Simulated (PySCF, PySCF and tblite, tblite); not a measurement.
# C₄H₇Cl₂NO: a path driven as rotation about a bond, and NMR exchange, part 2 of 2

PySCF and tblite. Atoms count from 0. The steps go on from the part before.

## 8. Shieldings, saddle of leg 1: PBE0/pcSseg-1 in acetone

The job: settings as JSON, then the geometry in Å.

```
{"job": {"kind": "nmr", "xc": "PBE0", "basis": "pcSseg-1", "solvent": "acetone", "pop": false}, "charge": 0, "multiplicity": 1}
C     -2.123284    -0.498643    -0.926621
N     -1.127707    -1.047411    -0.003956
C     -0.310241    -0.020614     0.561408
O     -0.725997     0.912473     1.186901
C      1.158512    -0.265010     0.268335
C      1.981732     0.993358     0.459912
Cl     3.719208     0.613812     0.482476
Cl     1.646811     2.139620    -0.858319
H     -1.595472    -0.046961    -1.765639
H     -2.734849    -1.318721    -1.295136
H     -2.766633     0.258800    -0.466187
H     -1.619342    -1.522448     0.750505
H      1.503226    -1.043020     0.955183
H      1.256438    -0.654501    -0.745707
H      1.737597     1.499265     1.396845
```

Output:

```text
coarse grid: 14080 points
cycle   1  E = -1206.1141412963  dE =  1.091e+00  |g| = 8.406e-01  |ddm| = 3.494e+00
cycle   2  E = -1205.7935503387  dE =  3.206e-01  |g| = 1.553e+00  |ddm| = 1.747e+00
cycle   3  E = -1206.2530998615  dE = -4.595e-01  |g| = 1.535e-01  |ddm| = 1.235e+00
cycle   4  E = -1206.2573384759  dE = -4.239e-03  |g| = 6.803e-02  |ddm| = 1.688e-01
cycle   5  E = -1206.2582189152  dE = -8.804e-04  |g| = 1.690e-02  |ddm| = 5.634e-02
cycle   6  E = -1206.2582849033  dE = -6.599e-05  |g| = 4.552e-03  |ddm| = 1.732e-02
cycle   7  E = -1206.2582892281  dE = -4.325e-06  |g| = 1.205e-03  |ddm| = 4.175e-03
final grid: 128128 points
cycle   8  E = -1206.3126763035  dE = -2.625e-05  |g| = 1.258e-02  |ddm| = 2.457e-02
cycle   9  E = -1206.3126149741  dE =  6.133e-05  |g| = 2.193e-02  |ddm| = 2.330e-02
cycle  10  E = -1206.3127063682  dE = -9.139e-05  |g| = 2.185e-03  |ddm| = 1.531e-02
cycle  11  E = -1206.3127072200  dE = -8.518e-07  |g| = 4.451e-04  |ddm| = 1.605e-03
cycle  12  E = -1206.3127072593  dE = -3.931e-08  |g| = 1.079e-04  |ddm| = 4.129e-04
cycle  13  E = -1206.3127072617  dE = -2.369e-09  |g| = 3.624e-05  |ddm| = 1.086e-04
cycle  14  E = -1206.3127072620  dE = -3.056e-10  |g| = 7.428e-06  |ddm| = 3.278e-05
converged SCF energy = -1206.3127072620

GIAO shielding tensors (ppm)
atom      isotropic    diamagn.    paramagn.     s11        s22        s33       span
  0 C      153.148     244.307     -91.160    125.892    148.906    184.644     58.752
  1 N      185.086     324.070    -138.984    134.388    168.630    252.240    117.853
  2 C      -17.790     247.840    -265.631   -113.172    -20.285     80.086    193.257
  3 O     -239.029     403.266    -642.295   -665.424   -401.762    350.098   1015.523
  4 C      124.913     250.273    -125.360     96.183    111.617    166.939     70.756
  5 C      103.281     244.038    -140.757     64.505    115.891    129.447     64.942
  6 Cl     695.955    1144.084    -448.128    389.740    666.892   1031.233    641.492
  7 Cl     679.957    1146.051    -466.094    425.183    592.768   1021.921    596.738
  8 H       29.179      29.111       0.068     24.820     28.545     34.173      9.353
  9 H       28.936      27.257       1.679     24.826     26.542     35.439     10.613
 10 H       28.830      28.509       0.321     24.175     27.307     35.009     10.833
 11 H       29.767      31.690      -1.923     22.898     27.775     38.627     15.729
 12 H       28.073      28.776      -0.702     23.506     28.604     32.110      8.604
 13 H       27.850      29.623      -1.773     24.921     26.641     31.988      7.067
 14 H       25.200      27.520      -2.320     20.700     25.483     29.418      8.718
```

It took 26 s on 1 thread of Arm Neoverse V1, shared host; peak memory 0.93 GiB.

Key values: HOMO -7.26 eV, LUMO -0.89 eV; dipole 3.74 D.

## 9. Shieldings, end: PBE0/pcSseg-1 in acetone

The job: settings as JSON, then the geometry in Å.

```
{"job": {"kind": "nmr", "xc": "PBE0", "basis": "pcSseg-1", "solvent": "acetone", "pop": false}, "charge": 0, "multiplicity": 1}
C     -1.633318    -0.455896    -1.111161
N     -1.476371    -0.300484     0.316400
C     -0.338870    -0.238836     1.030991
O     -0.349247    -0.046988     2.228757
C      0.979751    -0.415333     0.273259
C      1.733025     0.899248     0.328105
Cl     3.356149     0.734877    -0.383259
Cl     0.838867     2.156942    -0.558911
H     -1.080367     0.313536    -1.652905
H     -1.296611    -1.441987    -1.441000
H     -2.687225    -0.356389    -1.357044
H     -2.314488    -0.164581     0.863315
H      1.566798    -1.167453     0.804902
H      0.836673    -0.729809    -0.757396
H      1.851051     1.250711     1.355366
```

Output:

```text
coarse grid: 14080 points
cycle   1  E = -1206.1377509827  dE =  1.162e+00  |g| = 8.650e-01  |ddm| = 3.479e+00
cycle   2  E = -1205.7546151837  dE =  3.831e-01  |g| = 1.646e+00  |ddm| = 2.085e+00
cycle   3  E = -1206.2802760689  dE = -5.257e-01  |g| = 1.746e-01  |ddm| = 1.528e+00
cycle   4  E = -1206.2856165119  dE = -5.340e-03  |g| = 7.939e-02  |ddm| = 1.741e-01
cycle   5  E = -1206.2868412054  dE = -1.225e-03  |g| = 2.064e-02  |ddm| = 6.214e-02
cycle   6  E = -1206.2869410931  dE = -9.989e-05  |g| = 4.027e-03  |ddm| = 1.989e-02
cycle   7  E = -1206.2869444846  dE = -3.392e-06  |g| = 1.132e-03  |ddm| = 4.092e-03
final grid: 128128 points
cycle   8  E = -1206.3417645491  dE = -4.337e-05  |g| = 1.217e-02  |ddm| = 3.162e-02
cycle   9  E = -1206.3417062788  dE =  5.827e-05  |g| = 2.117e-02  |ddm| = 2.354e-02
cycle  10  E = -1206.3417934037  dE = -8.712e-05  |g| = 2.217e-03  |ddm| = 1.592e-02
cycle  11  E = -1206.3417942794  dE = -8.757e-07  |g| = 4.854e-04  |ddm| = 1.749e-03
cycle  12  E = -1206.3417943267  dE = -4.720e-08  |g| = 1.348e-04  |ddm| = 4.818e-04
cycle  13  E = -1206.3417943304  dE = -3.751e-09  |g| = 4.999e-05  |ddm| = 1.430e-04
cycle  14  E = -1206.3417943310  dE = -5.780e-10  |g| = 8.562e-06  |ddm| = 4.007e-05
converged SCF energy = -1206.3417943310

GIAO shielding tensors (ppm)
atom      isotropic    diamagn.    paramagn.     s11        s22        s33       span
  0 C      156.061     245.337     -89.275    139.193    145.742    183.250     44.057
  1 N      138.232     327.085    -188.853     28.454    152.119    234.122    205.669
  2 C       13.462     245.347    -231.886    -64.627     12.623     92.389    157.017
  3 O      -37.233     401.905    -439.138   -270.026   -156.828    315.155    585.182
  4 C      137.824     250.695    -112.870    112.716    141.965    158.791     46.075
  5 C       99.297     244.719    -145.422     63.123    112.009    122.759     59.635
  6 Cl     675.192    1144.690    -469.499    376.556    626.653   1022.366    645.810
  7 Cl     693.830    1146.640    -452.810    440.306    618.570   1022.613    582.307
  8 H       28.089      29.202      -1.113     22.512     29.690     32.065      9.553
  9 H       28.432      28.420       0.012     24.644     26.027     34.625      9.981
 10 H       28.676      27.116       1.559     24.174     26.482     35.371     11.198
 11 H       26.460      31.730      -5.270     20.451     24.749     34.180     13.729
 12 H       28.901      29.084      -0.183     24.608     27.855     34.241      9.633
 13 H       28.166      30.706      -2.540     25.371     27.900     31.228      5.857
 14 H       25.315      27.718      -2.404     21.227     25.215     29.503      8.276
```

Run time: 26 s. Hardware: 1 thread of Arm Neoverse V1, shared host; peak memory 0.91 GiB.

In short: HOMO -7.45 eV, LUMO -0.23 eV; dipole 4.64 D.

## 10. Kinetics and line shapes

The job: settings as JSON, then the geometry in Å.

```
{"job": {"smiles": "CNC(=O)CC(Cl)Cl", "charge": 0, "mult": 1, "motion": "rotation", "what": "amide", "atoms": [2, 1], "drives": [{"terms": [["t", [3, 2, 1, 0], 0.25], ["t", [3, 2, 1, 11], 0.25], ["t", [4, 2, 1, 0], 0.25], ["t", [4, 2, 1, 11], 0.25]], "by": 180, "n": 12}], "flip": [2, 1], "study": "path", "level": {"kind": "nmr", "xc": "PBE0", "basis": "pcSseg-1", "solvent": "acetone"}, "fields": [80, 100, 700], "first": 3, "seed": 727, "kind": "path"}, "charge": 0, "multiplicity": 1}
C     -2.366623    -0.219315    -0.628853
N     -0.991486    -0.530989    -0.320883
C     -0.320380     0.079300     0.672131
O     -0.812425     0.886082     1.428560
C      1.154474    -0.333439     0.776175
C      2.006187     0.665676     0.017767
Cl     3.741375     0.318089     0.241933
Cl     1.636426     0.613748    -1.722565
H     -2.733026     0.451239     0.146261
H     -2.444786     0.273722    -1.599539
H     -2.967780    -1.129233    -0.638150
H     -0.494027    -1.118929    -0.970825
H      1.439852    -0.296690     1.829018
H      1.318141    -1.340093     0.391326
H      1.829664     1.688822     0.355733
```

Output:

```text
stationary points (kcal/mol above the start)
  n  kind          group   xTB      DFT    lowest mode
  0  minimum      C1       0.00     0.00      33.2
  1  saddle       C1      18.12    20.56    -184.5
  2  minimum      C1       1.28     1.78      46.2

GFN2-xTB energies: T/K, barrier G, reaction G (kcal/mol), k forward, k back (1/s)
 150.00    17.53     1.49   9.12e-14   1.34e-11
 200.00    17.60     1.50   2.46e-07   1.08e-05
 250.00    17.69     1.52     0.0018     0.0384
 298.15    17.78     1.53      0.571       7.62
 350.00    17.90     1.55       48.3        448
 400.00    18.03     1.56   1.18e+03   8.42e+03
 500.00    18.30     1.59   1.04e+05   5.17e+05

PBE0/pcSseg-1 + D3(BJ), IEF-PCM acetone energies: T/K, barrier G, reaction G (kcal/mol), k forward, k back (1/s)
 150.00    19.96     1.98   2.57e-17   1.99e-14
 200.00    20.03     2.00   5.34e-10    8.2e-08
 250.00    20.12     2.02   1.34e-05   0.000774
 298.15    20.22     2.03    0.00934      0.288
 350.00    20.34     2.05       1.45       27.6
 400.00    20.46     2.06       54.9        734
 500.00    20.74     2.09   8.99e+03   7.34e+04
```

Barriers by level (kcal/mol; entropies in cal/(mol K)). Zero-point and thermal terms come from xTB in every row. ΔG‡ leaves symmetry out; the rate counts one path; effective ΔG‡, where given, is the barrier that would give that rate by Eyring's equation alone:

```csv
level,ΔE‡,with zero-point,ΔH‡,ΔS‡,ΔG‡ (298 K),ΔE of reaction,k at 298 K (1/s),effective ΔG‡
GFN2-xTB,18.12,17.43,17.00,-2.6,17.78,1.28,0.57,17.78
"PBE0/pcSseg-1 + D3(BJ), IEF-PCM acetone",20.56,19.87,19.43,-2.6,20.22,1.78,0.0093,20.22
```

Sites that the driver pairs across this motion, and where their lines would merge (no couplings; faster rotations or exchange between molecules can average them sooner):

```csv
nucleus,sites: shielding (ppm),proton frequency (MHz),spread (Hz),coalescence (K),lines at 298 K
13C,C4: 130.5; C4 (end): 137.8,700,1288,not given,–
17O,O3: -28.9; O3 (end): -37.2,700,790,not given,–
13C,C0: 160.4; C0 (end): 156.1,700,763,not given,–
13C,C2: 17.2; C2 (end): 13.5,700,664,not given,–
15N,N1: 130.6; N1 (end): 138.2,700,541,not given,–
1H,H13: 28.78; H13 (end): 28.17,700,427,not given,–
1H,H11: 26.05; H11 (end): 26.46,700,287,not given,–
1H,"H8, H9, H10: 28.61; H8, H9, H10 (end): 28.40",700,146,not given,–
```

A dash: the driver gave no coalescence for this row (it judged the minor form too scarce).

Rows that set an atom against itself at the end compare its shielding in the two forms.

Lines of quadrupolar nuclei are broad, so their coalescence could hardly be seen.

## 11. Outcome

This closing draws on all 2 parts.

| quantity | value |
| --- | --- |
| barrier (PBE0/pcSseg-1 + D3(BJ), IEF-PCM acetone) | ΔE‡ 20.6, ΔG‡(298 K) 20.2 kcal/mol |
| barrier (GFN2-xTB) | ΔE‡ 18.1 kcal/mol |
| rate at 298 K | 0.0093 s⁻¹ |
| end of the path | 1.8 kcal/mol from the start |
| stages that failed or stayed incomplete | 1 |

What this shows: DFT puts the top 20.6 kcal/mol above the start (xTB: 18.1); the rate from the DFT barrier is 0.0093 s⁻¹ at 298 K. An error of 1.4 kcal/mol changes that rate tenfold.
